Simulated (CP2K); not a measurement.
**MNDO run of BNH4F2 (SMILES [NH3+][BH-](F)F)**

Aim: the vertical ionisation energy of BNH4F2 at MNDO, from 2 runs. Input form: an ASE script.

The results are computed with CP2K 2026.2.

2 further runs of the same task are left out: 2 set aside as unsound or not needed.

## (1) Starting point

The species is BNH4F2 (8 atoms), meant as a singlet with charge 0. SMILES: `[NH3+][BH-](F)F`. The shape is that of a GFN2-xTB optimisation.

Bond lengths: N1–B2 1.706 Å, B2–F3 1.366 Å, B2–F4 1.367 Å, N1–H5 1.014 Å, N1–H6 1.014 Å, N1–H7 1.017 Å, B2–H8 1.185 Å. Some angles: N1–B2–F3 101.9°, N1–B2–F4 102.0°, F3–B2–F4 111.8°, N1–B2–H8 108.5°, F3–B2–H8 115.4°, F4–B2–H8 115.4°, B2–N1–H5 110.2°, B2–N1–H6 109.9°, B2–N1–H7 104.5°, H5–N1–H6 111.5°.

## (2) Energy and gradient at MNDO

The input, run.py:

```python
import numpy as np
from ase import Atoms
from ase.calculators.cp2k import CP2K

atoms = Atoms(['N', 'B', 'F', 'F', 'H', 'H', 'H', 'H'],
              positions=[(0.136410, 0.842100, -0.014230),
                         (-0.230010, -0.824130, 0.012230),
                         (0.390780, -1.231470, 1.159380),
                         (0.418370, -1.274940, -1.103250),
                         (-0.231220, 1.268910, -0.857620),
                         (-0.228520, 1.289920, 0.819410),
                         (1.152560, 0.879530, -0.015980),
                         (-1.408360, -0.949930, 0.000040)])
atoms.set_cell([12.6, 12.6, 12.3])
atoms.center()
inp = """
&FORCE_EVAL
 METHOD QUICKSTEP
 &DFT
  CHARGE 0
  MULTIPLICITY 1
  # Quickstep
  &QS
   METHOD MNDO
   EPS_DEFAULT 1.0E-10
   &SE
    &COULOMB
     CUTOFF [angstrom] 50
     RC_RANGE [angstrom] 0
    &END COULOMB
    &EXCHANGE
     CUTOFF [angstrom] 50
     RC_RANGE [angstrom] 0
    &END EXCHANGE
   &END SE
  &END QS
  # cluster boundary conditions
  &POISSON
   PERIODIC NONE
   POISSON_SOLVER ANALYTIC
  &END POISSON
  &SCF
   SCF_GUESS ATOMIC
   EPS_SCF 1.0E-07
   MAX_SCF 150
   ADDED_MOS 2
   &DIAGONALIZATION
    ALGORITHM STANDARD
   &END DIAGONALIZATION
   &MIXING
    METHOD DIRECT_P_MIXING
    ALPHA 0.4
   &END MIXING
  &END SCF
  # extra output
  &PRINT
   &MOMENTS
    PERIODIC F
    REFERENCE COM
    MAX_MOMENT 1
   &END MOMENTS
   &MO ON
    ENERGIES T
    OCCUPATION_NUMBERS T
    NDIGITS 6
    &EACH
     QS_SCF 0
    &END EACH
    ADD_LAST NUMERIC
   &END MO
   &HIRSHFELD OFF
   &END HIRSHFELD
  &END PRINT
 &END DFT
 # structure
 &SUBSYS
 &END SUBSYS
&END FORCE_EVAL
"""
calculator = CP2K(command="cp2k.psmp -s", label="run", inp=inp, basis_set=None, basis_set_file=None, potential_file=None, pseudo_potential=None, xc=None, cutoff=None, max_scf=None, charge=None, uks=False,
            force_eval_method=None, print_level="LOW", poisson_solver=None, stress_tensor=False)
atoms.calc = calculator
e = atoms.get_potential_energy()
f = atoms.get_forces()
print(f"energy = {e:.6f} eV")
print("forces (eV/angstrom):")
for s, v in zip(atoms.get_chemical_symbols(), f):
    print(f"{s:2s} {v[0]:10.5f} {v[1]:10.5f} {v[2]:10.5f}")
```

Command:

```sh
$ OMP_NUM_THREADS=1 python run.py
```

Standard output:

```text
energy = -1297.444751 eV
forces (eV/angstrom):
N    -0.18487   -1.27755    0.02346
B     0.74779   -0.01143   -0.00600
F    -0.13587   -0.19715   -0.27216
F    -0.15060   -0.17612    0.28747
H     0.10754    0.29745    0.32180
H     0.10478    0.30886   -0.33225
H    -0.09629    0.81845   -0.01402
H    -0.39248    0.23749   -0.00830
```

run.out:

```text
CP2K| version string:                                       CP2K version 2026.2
 CP2K| Input file name                                                   run.inp

 GLOBAL| Basis set file name                                           BASIS_SET
 GLOBAL| Potential file name                                           POTENTIAL
 GLOBAL| Coordinate file name                                      __STD_INPUT__
 GLOBAL| Method name                                                        CP2K
 GLOBAL| Project name                                                        run
 GLOBAL| Run type                                                   ENERGY_FORCE
 GLOBAL| FFT library                                                       FFTW3
 GLOBAL| Diagonalization library                                       ScaLAPACK
 GLOBAL| Global print level                                                  LOW
 GLOBAL| Total number of message passing processes                             1
 GLOBAL| Number of threads for this process                                    1
 GLOBAL| CPU model name                                 Intel(R) Xeon(R) 6975P-C

 GENERATE|  Preliminary Number of Bonds generated:                             0
 GENERATE|  Achieved consistency in connectivity generation.

[... 3 lines left out ...]
 *** WARNING in qs_kind_types.F:2264 :: Information provided in the input ***
[... 5 lines left out ...]
 *** WARNING in qs_kind_types.F:2264 :: Information provided in the input ***
[... 75 lines left out ...]
  *** SCF run converged in    17 steps ***
[... 9 lines left out ...]
  Heat of formation [kcal/mol]:                              -187.01092125135338
[... 14 lines left out ...]
 SE_DIPOLE| Moment [a.u.]           0.08861447      -2.42355359       0.04500307
[... 1 line left out ...]
 SE_DIPOLE| Derivative [a.u.]       0.00000000       0.00000000       0.00000000
[... 27 lines left out ...]
 -------------------------------------------------------------------------------
```

It took 1.3 s on 1 thread of Intel Xeon 6975P-C (Granite Rapids), shared host; peak memory 0.18 GiB.

## (3) The doublet cation

The input, job.py:

```python
import numpy as np
from ase import Atoms
from ase.calculators.cp2k import CP2K

atoms = Atoms(['N', 'B', 'F', 'F', 'H', 'H', 'H', 'H'],
              positions=[(0.136410, 0.842100, -0.014230),
                         (-0.230010, -0.824130, 0.012230),
                         (0.390780, -1.231470, 1.159380),
                         (0.418370, -1.274940, -1.103250),
                         (-0.231220, 1.268910, -0.857620),
                         (-0.228520, 1.289920, 0.819410),
                         (1.152560, 0.879530, -0.015980),
                         (-1.408360, -0.949930, 0.000040)])
atoms.set_cell([12.6, 12.6, 12.3])
atoms.center()
inp = """
&FORCE_EVAL
   METHOD Quickstep
   &DFT
      CHARGE 1
      MULTIPLICITY 2
      UKS T
      &QS
         METHOD MNDO
         EPS_DEFAULT 1.0E-10
         &SE
            &COULOMB
               CUTOFF [angstrom] 50
               RC_RANGE [angstrom] 0
            &END COULOMB
            &EXCHANGE
               CUTOFF [angstrom] 50
               RC_RANGE [angstrom] 0
            &END EXCHANGE
         &END SE
      &END QS
      ! isolated system
      &POISSON
         PERIODIC NONE
         POISSON_SOLVER ANALYTIC
      &END POISSON
      ! SCF settings
      &SCF
         SCF_GUESS ATOMIC
         EPS_SCF 1.0E-07
         MAX_SCF 100
         ADDED_MOS 8
         &DIAGONALIZATION
            ALGORITHM STANDARD
         &END DIAGONALIZATION
         &MIXING
            METHOD DIRECT_P_MIXING
            ALPHA 0.4
         &END MIXING
      &END SCF
      ! extra output
      &PRINT
         &MOMENTS
            PERIODIC F
            REFERENCE COM
            MAX_MOMENT 1
         &END MOMENTS
         &MO ON
            ENERGIES T
            OCCUPATION_NUMBERS T
            NDIGITS 6
            &EACH
               QS_SCF 0
            &END EACH
            ADD_LAST NUMERIC
         &END MO
         &HIRSHFELD OFF
         &END HIRSHFELD
      &END PRINT
   &END DFT
   &SUBSYS
   &END SUBSYS
&END FORCE_EVAL
"""
calculator = CP2K(command="cp2k.psmp -s", label="job", inp=inp, basis_set=None, basis_set_file=None, potential_file=None, pseudo_potential=None, xc=None, cutoff=None, max_scf=None, charge=None, uks=False,
            force_eval_method=None, print_level="LOW", poisson_solver=None, stress_tensor=False)
atoms.calc = calculator
e = atoms.get_potential_energy()
f = atoms.get_forces()
print(f"energy = {e:.6f} eV")
print("forces (eV/angstrom):")
for s, v in zip(atoms.get_chemical_symbols(), f):
    print(f"{s:2s} {v[0]:10.5f} {v[1]:10.5f} {v[2]:10.5f}")
```

Command:

```sh
$ OMP_NUM_THREADS=1 python job.py
```

Standard output:

```text
energy = -1285.707724 eV
forces (eV/angstrom):
N    -1.10553   -1.86913    0.02585
B     6.86483    1.30250    0.04739
F    -1.78874   -0.30324   -1.23545
F    -1.82705   -0.24740    1.21082
H    -0.01916    0.44189    0.01731
H    -0.02183    0.45941   -0.03176
H     0.26107    0.64584   -0.01247
H    -2.36359   -0.42988   -0.02169
```

job.out:

```text
CP2K| version string:                                       CP2K version 2026.2
 CP2K| Input file name                                                   job.inp

 GLOBAL| Basis set file name                                           BASIS_SET
 GLOBAL| Potential file name                                           POTENTIAL
 GLOBAL| Coordinate file name                                      __STD_INPUT__
 GLOBAL| Method name                                                        CP2K
 GLOBAL| Project name                                                        job
 GLOBAL| Run type                                                   ENERGY_FORCE
 GLOBAL| FFT library                                                       FFTW3
 GLOBAL| Diagonalization library                                       ScaLAPACK
 GLOBAL| Global print level                                                  LOW
 GLOBAL| Total number of message passing processes                             1
 GLOBAL| Number of threads for this process                                    1
 GLOBAL| CPU model name                                 Intel(R) Xeon(R) 6975P-C

 GENERATE|  Preliminary Number of Bonds generated:                             0
 GENERATE|  Achieved consistency in connectivity generation.

[... 3 lines left out ...]
 *** WARNING in qs_kind_types.F:2264 :: Information provided in the input ***
[... 5 lines left out ...]
 *** WARNING in qs_kind_types.F:2264 :: Information provided in the input ***
[... 17 lines left out ...]
 *** warning.                                                              ***
[... 84 lines left out ...]
  *** SCF run converged in    31 steps ***
[... 9 lines left out ...]
  Heat of formation [kcal/mol]:                                83.65136330234169
[... 26 lines left out ...]
 SE_DIPOLE| Moment [a.u.]           1.01958124      -2.14933693       0.05248420
[... 1 line left out ...]
 SE_DIPOLE| Derivative [a.u.]       0.00000000       0.00000000       0.00000000
[... 27 lines left out ...]
 -------------------------------------------------------------------------------
```

Run time: 1.3 s. Hardware: 1 thread of Intel Xeon 6975P-C (Granite Rapids), shared host; peak memory 0.18 GiB.

## (4) Outcome

Level: MNDO.

| quantity | value |
| --- | --- |
| singlet BNH4F2: total energy | -47.68022 Eh |
| singlet BNH4F2: dipole moment | 6.17 D |
| singlet BNH4F2: HOMO energy | -11.95 eV |
| singlet BNH4F2: LUMO energy | 1.46 eV |
| singlet BNH4F2: HOMO–LUMO gap | 13.41 eV |
| singlet BNH4F2: heat of formation | -187.0 kcal/mol |
| doublet cation: total energy | -47.24889 Eh |
| doublet cation: HOMO energy (highest over α and β) | -20.07 eV |
| doublet cation: LUMO energy (lowest over α and β) | -11.51 eV |
| doublet cation: heat of formation | 83.7 kcal/mol |
| vertical ionisation energy (to the doublet cation) | 11.737 eV |

In words: The vertical ionisation energy comes to 11.74 eV (1132 kJ/mol).
